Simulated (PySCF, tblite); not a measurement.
**C2H9BrO2Si2: geometry, infrared bands and NMR shifts**

Wanted: the infrared bands and NMR shifts of C2H9BrO2Si2 (`[SiH3]OC(CBr)O[SiH3]`), by calculation.

Computed with tblite 0.8.0 and PySCF 2.14.0, with density-fitted response routines of our own, on a single molecule in the gas phase. Atoms are numbered from 0 throughout.

## Step 1: The starting structure

16 atoms, charge 0, multiplicity 1; geometry from: force field or distance geometry start.

Bonds of the start (Å): Si0–O1 1.67, O1–C2 1.33, C2–C3 1.51, C3–Br4 1.94, C2–O5 1.41, O5–Si6 1.72, Si0–H7 1.46, Si0–H8 1.48, Si0–H9 1.49, C2–H10 1.11, C3–H11 1.12, C3–H12 1.09, Si6–H13 1.48, Si6–H14 1.46, Si6–H15 1.48.

## Step 2: Relaxing the molecule with GFN2-xTB

What the job is given:

```
{"job": {"kind": "relax", "xc": "GFN2-xTB", "basis": "xTB"}, "charge": 0, "multiplicity": 1}
Si     2.348300    -0.528000     0.092600
O      1.048900    -0.253600    -0.922000
C     -0.094100     0.259600    -0.474800
C     -0.636800     1.490100    -1.160900
Br     0.593100     2.989400    -1.026300
O     -1.113600    -0.712700    -0.603900
Si    -1.800700    -1.103700     0.923400
H      3.593400     0.172100    -0.223600
H      2.025600    -0.355300     1.528200
H      2.692900    -1.972200    -0.015000
H     -0.074600     0.479200     0.612600
H     -1.530900     1.787000    -0.561200
H     -0.999300     1.329700    -2.171300
H     -3.199700    -1.529900     0.681200
H     -1.001700    -2.156700     1.543300
H     -1.858400     0.113900     1.766400
```

Launch:

```bash
> OMP_NUM_THREADS=1 python probes_run.py task.json out
```

This one command runs all jobs of the session in turn.

Output:

```text
step      E/eV     max force
  0    -670.54496    2.031
  1    -670.72982    1.201
  2    -670.82385    0.688
  3    -670.87062    0.719
  4    -670.94269    0.544
  5    -670.97295    0.427
  6    -671.01047    0.435
  7    -671.04005    0.362
  8    -671.06411    0.393
  9    -671.08490    0.413
 10    -671.10689    0.389
 11    -671.12936    0.433
 12    -671.14880    0.332
 13    -671.16321    0.282
 14    -671.17778    0.366
 15    -671.19558    0.341
 16    -671.20802    0.246
 17    -671.21458    0.164
 18    -671.22014    0.174
 19    -671.22650    0.242
 20    -671.23506    0.257
 21    -671.24391    0.211
 22    -671.25087    0.220
 23    -671.25582    0.192
 24    -671.25995    0.143
 25    -671.26350    0.123
 26    -671.26645    0.126
 27    -671.26940    0.127
 28    -671.27245    0.126
 29    -671.27504    0.108
 30    -671.27674    0.089
 31    -671.27784    0.087
 32    -671.27894    0.083
 33    -671.28046    0.105
 34    -671.28235    0.123
 35    -671.28416    0.099
 36    -671.28554    0.069
 37    -671.28656    0.084
 38    -671.28746    0.089
 39    -671.28848    0.080
 40    -671.28960    0.086
 41    -671.29082    0.098
 42    -671.29204    0.109
 43    -671.29318    0.100
 44    -671.29420    0.086
 45    -671.29534    0.088
 46    -671.29670    0.101
 47    -671.29831    0.111
 48    -671.29979    0.094
 49    -671.30163    0.131
 50    -671.30393    0.155
 51    -671.30713    0.158
 52    -671.31049    0.148
 53    -671.31291    0.150
 54    -671.31462    0.110
 55    -671.31623    0.079
 56    -671.31772    0.083
 57    -671.31966    0.106
 58    -671.32125    0.087
 59    -671.32229    0.078
 60    -671.32297    0.061
 61    -671.32369    0.053
 62    -671.32434    0.060
 63    -671.32501    0.058
 64    -671.32565    0.064
 65    -671.32629    0.053
 66    -671.32688    0.052
 67    -671.32734    0.047
 68    -671.32767    0.044
 69    -671.32797    0.047
 70    -671.32833    0.049
 71    -671.32881    0.063
 72    -671.32954    0.084
 73    -671.33064    0.101
 74    -671.33204    0.089
 75    -671.33337    0.080
 76    -671.33445    0.071
 77    -671.33529    0.079
 78    -671.33645    0.123
 79    -671.33866    0.169
 80    -671.34205    0.192
 81    -671.34587    0.149
 82    -671.34862    0.087
 83    -671.34978    0.066
 84    -671.35000    0.088
 85    -671.35115    0.081
 86    -671.35209    0.084
 87    -671.35356    0.078
 88    -671.35478    0.059
 89    -671.35522    0.054
 90    -671.35579    0.043
 91    -671.35607    0.032
 92    -671.35637    0.041
 93    -671.35667    0.038
 94    -671.35704    0.041
 95    -671.35748    0.047
 96    -671.35796    0.068
 97    -671.35848    0.077
 98    -671.35917    0.080
 99    -671.36003    0.069
100    -671.36120    0.076
101    -671.36206    0.057
102    -671.36263    0.053
103    -671.36291    0.045
104    -671.36319    0.048
105    -671.36356    0.047
106    -671.36408    0.059
107    -671.36479    0.061
108    -671.36560    0.067
109    -671.36639    0.074
110    -671.36713    0.052
111    -671.36762    0.085
112    -671.36832    0.067
113    -671.36898    0.062
114    -671.37026    0.060
115    -671.37081    0.076
116    -671.37157    0.071
117    -671.37262    0.074
118    -671.37323    0.073
119    -671.37437    0.076
120    -671.37523    0.095
121    -671.37535    0.120
122    -671.37629    0.052
123    -671.37664    0.060
124    -671.37707    0.046
125    -671.37731    0.039
126    -671.37754    0.037
127    -671.37776    0.032
128    -671.37801    0.032
129    -671.37827    0.036
130    -671.37847    0.029
131    -671.37861    0.028
132    -671.37873    0.029
133    -671.37888    0.029
134    -671.37911    0.034
135    -671.37936    0.036
136    -671.37959    0.038
137    -671.37993    0.061
138    -671.38041    0.068
139    -671.38096    0.047
140    -671.38138    0.041
141    -671.38147    0.043
142    -671.38155    0.094
143    -671.38199    0.035
144    -671.38219    0.033
145    -671.37997    0.253
146    -671.38300    0.030
147    -671.38344    0.030
148    -671.38057    0.292
149    -671.38398    0.047
150    -671.38421    0.070
151    -671.38408    0.101
152    -671.38421    0.070
153    -671.38421    0.070
154    -671.38422    0.068
155    -671.38422    0.068
156    -671.38422    0.068
157    -671.38422    0.067
158    -671.38422    0.067
159    -671.38422    0.067
160    -671.38422    0.067
161    -671.38422    0.068
162    -671.38422    0.068
163    -671.38422    0.069
164    -671.38422    0.071
165    -671.38422    0.072
166    -671.38422    0.072
167    -671.38423    0.072
168    -671.38423    0.072
169    -671.38425    0.071
170    -671.38428    0.072
171    -671.38435    0.073
172    -671.38446    0.077
173    -671.38459    0.078
174    -671.38478    0.079
175    -671.38501    0.091
176    -671.38540    0.092
177    -671.38442    0.190
178    -671.38619    0.112
179    -671.38679    0.117
180    -671.38567    0.259
181    -671.38870    0.118
182    -671.38987    0.118
183    -671.38611    0.279
184    -671.39167    0.113
185    -671.39285    0.110
186    -671.39110    0.226
187    -671.39524    0.097
188    -671.39638    0.093
189    -671.39637    0.165
190    -671.39870    0.083
191    -671.39937    0.076
192    -671.40010    0.153
193    -671.40111    0.089
194    -671.40163    0.074
195    -671.40272    0.054
196    -671.40360    0.079
197    -671.40398    0.056
198    -671.40419    0.036
199    -671.40442    0.032
200    -671.40450    0.034
201    -671.40460    0.032
202    -671.40473    0.035
203    -671.40484    0.038
204    -671.40497    0.040
205    -671.40515    0.042
206    -671.40540    0.044
207    -671.40571    0.040
208    -671.40600    0.040
209    -671.40622    0.048
210    -671.40638    0.043
211    -671.40648    0.041
212    -671.40656    0.041
213    -671.40663    0.035
214    -671.40671    0.033
215    -671.40677    0.035
216    -671.40683    0.033
217    -671.40690    0.034
218    -671.40701    0.039
219    -671.40718    0.050
220    -671.40742    0.062
221    -671.40770    0.067
222    -671.40796    0.064
223    -671.40819    0.059
224    -671.40850    0.061
225    -671.40885    0.055
226    -671.40920    0.048
227    -671.40955    0.045
228    -671.40979    0.069
229    -671.41031    0.064
230    -671.41092    0.054
231    -671.41226    0.059
232    -671.41305    0.057
233    -671.41477    0.085
234    -671.41605    0.097
235    -671.41717    0.102
236    -671.41794    0.103
237    -671.41896    0.108
238    -671.41994    0.077
239    -671.42069    0.059
240    -671.42130    0.058
241    -671.42163    0.035
242    -671.42182    0.034
243    -671.42182    0.042
244    -671.42203    0.026
245    -671.42209    0.019
246    -671.42215    0.019
247    -671.42219    0.021
248    -671.42226    0.016
249    -671.42236    0.020
250    -671.42250    0.026
251    -671.42261    0.028
252    -671.42270    0.022
253    -671.42276    0.017
254    -671.42283    0.024
255    -671.42291    0.025
256    -671.42298    0.029
257    -671.42307    0.017
258    -671.42314    0.015
259    -671.42318    0.013
260    -671.42321    0.010
```

Relaxation path: (not every step is listed)

```tsv
step	energy from step 0 (eV)	largest force (eV/Å)
0	0.0000	2.0306
1	-0.1849	1.2009
2	-0.2789	0.6877
3	-0.3257	0.7186
4	-0.3977	0.5437
5	-0.4280	0.4267
6	-0.4655	0.4353
7	-0.4951	0.3621
8	-0.5192	0.3931
32	-0.7340	0.0827
56	-0.7728	0.0833
80	-0.7971	0.1919
104	-0.8182	0.0480
128	-0.8331	0.0322
152	-0.8393	0.0695
176	-0.8404	0.0922
200	-0.8595	0.0341
224	-0.8635	0.0609
248	-0.8773	0.0162
255	-0.8780	0.0247
256	-0.8780	0.0295
257	-0.8781	0.0166
258	-0.8782	0.0154
259	-0.8782	0.0130
260	-0.8783	0.0099
```

Close pairs (by a distance rule), those that changed most:

```tsv
bond	before (Å)	after (Å)	change (Å)
O5–Si6	1.720	1.635	-0.085
O1–C2	1.330	1.374	+0.044
C2–O5	1.415	1.377	-0.038
Si0–H9	1.489	1.452	-0.037
Si0–O1	1.671	1.636	-0.035
Si6–H13	1.482	1.453	-0.030
C3–H11	1.117	1.089	-0.028
C3–Br4	1.944	1.920	-0.023
```

The end geometry stands in the next job.

## Step 3: Vibrational analysis with GFN2-xTB

What the job is given:

```
{"job": {"kind": "ir", "xc": "GFN2-xTB", "basis": "xTB"}, "charge": 0, "multiplicity": 1}
Si     2.143667    -0.078925     0.978198
O      0.987339    -0.081318    -0.179029
C     -0.109285     0.742820    -0.261162
C     -0.595543     0.769364    -1.706476
Br     0.686669     1.672654    -2.814642
O     -1.132764     0.327679     0.560859
Si    -1.677204    -1.193625     0.808704
H      2.785850     1.236233     1.011558
H      1.573536    -0.361338     2.295993
H      2.963392    -1.145455     0.431506
H      0.154362     1.767057     0.056958
H     -1.540672     1.304462    -1.779544
H     -0.697052    -0.249024    -2.078075
H     -2.708790    -0.860361     1.775700
H     -2.207371    -1.764273    -0.434741
H     -0.633734    -2.077008     1.322784
```

Output:

```text
mode    cm-1     km/mol
  1      19.5      0.75
  2      54.4      2.95
  3      75.0      1.82
  4     100.1      0.88
  5     105.4      0.71
  6     164.3      5.19
  7     169.7      5.13
  8     178.3      1.49
  9     305.0      8.32
 10     432.6      8.77
 11     516.2      2.10
 12     600.6     54.66
 13     619.7     86.70
 14     632.8     96.48
 15     662.0     36.37
 16     710.2     37.30
 17     724.0    132.50
 18     743.6    230.75
 19     751.5     21.92
 20     773.1     56.45
 21     793.4    379.50
 22     803.5    177.69
 23     822.5    399.27
 24     836.8    241.34
 25     933.8     70.83
 26    1031.8     32.61
 27    1100.8    233.34
 28    1134.1    181.71
 29    1167.9    150.25
 30    1224.1      3.18
 31    1331.2      8.90
 32    1341.1     18.27
 33    1416.5      8.96
 34    2215.8    295.46
 35    2244.6    345.39
 36    2271.2    159.87
 37    2281.4    206.81
 38    2356.8    223.50
 39    2366.1    232.45
 40    2839.2     65.63
 41    3006.6     10.06
 42    3013.4      5.38
```

Which atoms move in the most intense modes:

```tsv
cm⁻¹	km/mol	atoms
744	230.8	H13 44 %, H14 14 %, H9 14 %, H15 12 %
793	379.5	H9 26 %, H8 26 %, H7 23 %
822	399.3	H8 29 %, H7 27 %, H14 15 %, H15 15 %
837	241.3	H14 25 %, H15 23 %, H7 15 %, H8 14 %
1101	233.3	C2 40 %, O5 18 %, O1 14 %
2216	295.5	H14 91 %
2245	345.4	H7 52 %, H8 42 %
2366	232.4	H9 96 %
```

## Step 4: NMR shieldings: PBE0/pcSseg-1

The job, as its differences from that of step 3:

```diff
@@ -1,2 +1,2 @@
-{"job": {"kind": "ir", "xc": "GFN2-xTB", "basis": "xTB"}, "charge": 0, "multiplicity": 1}
+{"job": {"kind": "nmr", "xc": "PBE0", "basis": "pcSseg-1"}, "charge": 0, "multiplicity": 1}
 Si     2.143667    -0.078925     0.978198
```

Method: GIAO PBE0/pcSseg-1 NMR shielding, non-relativistic, gas phase.

Output:

```text
coarse grid: 63128 points
cycle   1  E = -3383.9905174307  dE = -3.721e-01  |g| = 1.111e+00  |ddm| = 3.638e+00
cycle   2  E = -3383.8161070274  dE =  1.744e-01  |g| = 1.365e+00  |ddm| = 1.657e+00
cycle   3  E = -3384.1250776561  dE = -3.090e-01  |g| = 2.266e-01  |ddm| = 1.238e+00
cycle   4  E = -3384.1333524762  dE = -8.275e-03  |g| = 4.188e-02  |ddm| = 1.831e-01
cycle   5  E = -3384.1335668046  dE = -2.143e-04  |g| = 1.241e-02  |ddm| = 3.713e-02
cycle   6  E = -3384.1335996603  dE = -3.286e-05  |g| = 3.120e-03  |ddm| = 1.189e-02
cycle   7  E = -3384.1336009007  dE = -1.240e-06  |g| = 1.368e-03  |ddm| = 3.155e-03
final grid: 130112 points
cycle   8  E = -3384.1336423815  dE =  4.963e-07  |g| = 2.250e-03  |ddm| = 3.265e-03
cycle   9  E = -3384.1336408432  dE =  1.538e-06  |g| = 3.732e-03  |ddm| = 4.401e-03
cycle  10  E = -3384.1336432768  dE = -2.434e-06  |g| = 1.506e-04  |ddm| = 2.693e-03
cycle  11  E = -3384.1336432809  dE = -4.109e-09  |g| = 1.485e-05  |ddm| = 1.285e-04
cycle  12  E = -3384.1336432809  dE = -4.002e-11  |g| = 6.161e-06  |ddm| = 1.870e-05
converged SCF energy = -3384.1336432809

GIAO shielding tensors (ppm)
atom      isotropic    diamagn.    paramagn.     s11        s22        s33       span
  0 Si     382.268     880.547    -498.280    335.635    353.477    457.690    122.055
  1 O      271.329     399.292    -127.963    207.915    293.994    312.078    104.163
  2 C       88.119     238.715    -150.596     70.388     88.135    105.834     35.447
  3 C      140.224     247.046    -106.822    114.965    145.929    159.777     44.812
  4 Br    2395.652    3121.358    -725.706   1993.058   2172.995   3020.904   1027.846
  5 O      265.120     397.447    -132.327    214.678    266.047    314.635     99.958
  6 Si     396.605     880.446    -483.842    363.468    366.166    460.180     96.712
  7 H       26.746      29.267      -2.522     22.889     25.596     31.752      8.862
  8 H       26.676      30.192      -3.516     22.573     25.838     31.615      9.042
  9 H       26.810      29.732      -2.922     23.052     25.032     32.346      9.294
 10 H       26.625      30.031      -3.405     23.574     27.355     28.948      5.374
 11 H       28.398      28.930      -0.531     20.960     29.063     35.172     14.212
 12 H       28.190      29.723      -1.532     21.796     27.747     35.027     13.231
 13 H       27.034      29.552      -2.519     23.256     25.021     32.824      9.568
 14 H       26.810      29.818      -3.007     22.737     25.895     31.799      9.062
 15 H       26.773      30.670      -3.897     22.842     26.316     31.159      8.317
```

Wall time 88 s (1 thread of Arm Neoverse N1, shared host); peak memory 1 GiB.

The references, computed at this level on geometries of the same kind, shield at (ppm): ¹H TMS 31.72, ¹³C TMS 186.9, ²⁹Si TMS 349.2, ¹⁷O H2O 336.1, ⁷⁹Br HBr 2622. Their shielding less the atom's gives the shift. The references are single molecules in the gas phase, so shifts against H2O, NH3, PH3, H3PO4 or CFCl3 are not on the usual liquid scales and can be off by tens of ppm. Atoms listed in one row are averaged.

```tsv
atoms	environment	σ (ppm)	δ (ppm)	δ scaled to CDCl3
C2	sp3 carbon bearing two oxygens	88.1	98.8	94.5
C3	sp3 CH2 bonded to Br	140.2	46.7	28.8
H10	hydrogen on an sp3 carbon bearing two oxygens	26.63	5.09	4.91
H7, H8, H9, H13, H14, H15	hydrogen on a silicon bonded to O	26.81	4.91	–
H11, H12	hydrogen on an sp3 CH2 bonded to Br	28.29	3.42	3.33
Si0, Si6	silicon bonded to O, 3 H	389.4	-40.3	–
O1, O5	oxygen bonded to C, Si	268.2	67.9	–
Br4	bromine bonded to C	2396	226	–
```

The scaled column applies a straight-line fit of computed shieldings to shifts measured in CDCl3, with any fitted terms for Cl, Br or S neighbours (root-mean-square error 0.16 ppm for H, 1.9 ppm for C).

The run also stored atomic charges by several schemes (e):

```tsv
atoms	Mulliken	IAO	Hirshfeld	ESP fit
Si0, Si6	0.69	0.86	0.38	0.56
O1, O5	-0.63	-0.64	-0.22	-0.49
C2	0.41	0.28	0.11	0.66
C3	-0.17	-0.32	-0.07	-0.82
Br4	-0.16	-0.05	-0.05	-0.05
```

Mayer bond orders: Si0–O1 0.90, O1–C2 0.93, C2–C3 0.98, C3–Br4 1.02, C2–O5 0.91, O5–Si6 0.92.

Orbitals, density, ELF and potential are computed afterwards from the orbital file.

Frontier orbitals at PBE0/pcSseg-1, with the share of their density that lies nearest to each atom:

```tsv
orbital	energy (eV)	lies on
HOMO	-7.91	Br4 69 %; O5 9 %
LUMO	-0.19	Br4 18 %; C3 10 %; 4 H atoms about 6 % each
```

ELF in a plane through or near 6 of the atoms.

Ten even steps from ' ' (0.00) to '@' (1.00):
```
                                                        
                                                        
                                                        
                                                        
            ==%%%%##::              ::::                
          --@@@@@@@@##::..      ..%%@@@@@@--            
          ==@@@@@@@@%%::..      ##@@@@@@@@**            
            ==%%@@++::::--::    ==@@@@@@@@--            
              ....::**%%%%**--    ==##++==--::..        
                ..++%%--==**::    ....==@@@@@@@@==      
                  --++++##::--++..  ::@@@@@@@@@@%%..    
                      ..==--**%%--    ++@@@@@@@@**      
              ++@@@@%%++======++..      **%%##==        
              %%@@@@@@##::..                            
              ..****::  ::++######++::                  
                      ::**%%%%%%%%**--                  
                    ..++##%%%%%%**==..                  
                      --++****++--..                    
                                                        
                                                        
```
The map spans 11.4 Å across and 11.8 Å up, centred on the molecule. Atoms in the plane (x, y in Å): C2 (-0.1, -0.6), O5 (-0.9, 0.4), H7 (3.1, -0.3), H8 (2.0, 1.8), H11 (-1.7, -2.0), H13 (-2.2, 2.3).

On the surface of density 0.002 e/bohr³ the electrostatic potential runs from -0.94 V near O1 to 1.60 V near Si0.

## Step 5: Results

| quantity | value |
| --- | --- |
| strongest single infrared mode (GFN2-xTB) | 822 cm⁻¹, 399 km/mol |
| zero-point energy (GFN2-xTB) | 64.1 kcal/mol |
| ¹³C shifts against TMS (PBE0/pcSseg-1) | 98.8, 46.7 ppm |
| ¹H shifts against TMS (PBE0/pcSseg-1, means over atoms taken as alike) | 5.09, 4.91, 3.42 ppm |
| ²⁹Si shifts against TMS (PBE0/pcSseg-1, means over atoms taken as alike) | -40.3 ppm |
| ¹⁷O shifts against H2O (PBE0/pcSseg-1, means over atoms taken as alike) | 67.9 ppm |
| ⁷⁹Br shifts against HBr (PBE0/pcSseg-1) | 226 ppm |
| surface potential, least and greatest | -0.94 V and 1.60 V |

**Reading.** The optimisation took 260 steps and gained 0.878 eV; among the close pairs (by a distance rule), O5–Si6 changed most, from 1.720 to 1.635 Å. No mode is imaginary among the 42: a minimum at this level. The strongest single mode, at 822 cm⁻¹, is carried by H8, H7, H14, H15. Unscaled tight-binding wavenumbers are off by several per cent, some by more. Its intensities can rank the bands wrongly. C3 stands next to heavy halogen, whose spin-orbit shielding this run leaves out, so the computed shift lies too far downfield, most of all for carbon beside Br or I. H10 (hydrogen on an sp3 carbon bearing two oxygens) lies farthest downfield among hydrogen, at 5.09 ppm; its carbon carries O, which withdraws density. At PBE0/pcSseg-1: The widest tensor belongs to Br4: span 1028 ppm, with a paramagnetic part of -726 ppm. Spin-orbit coupling is left out, which matters for shieldings and couplings at and beside the heavy atoms.
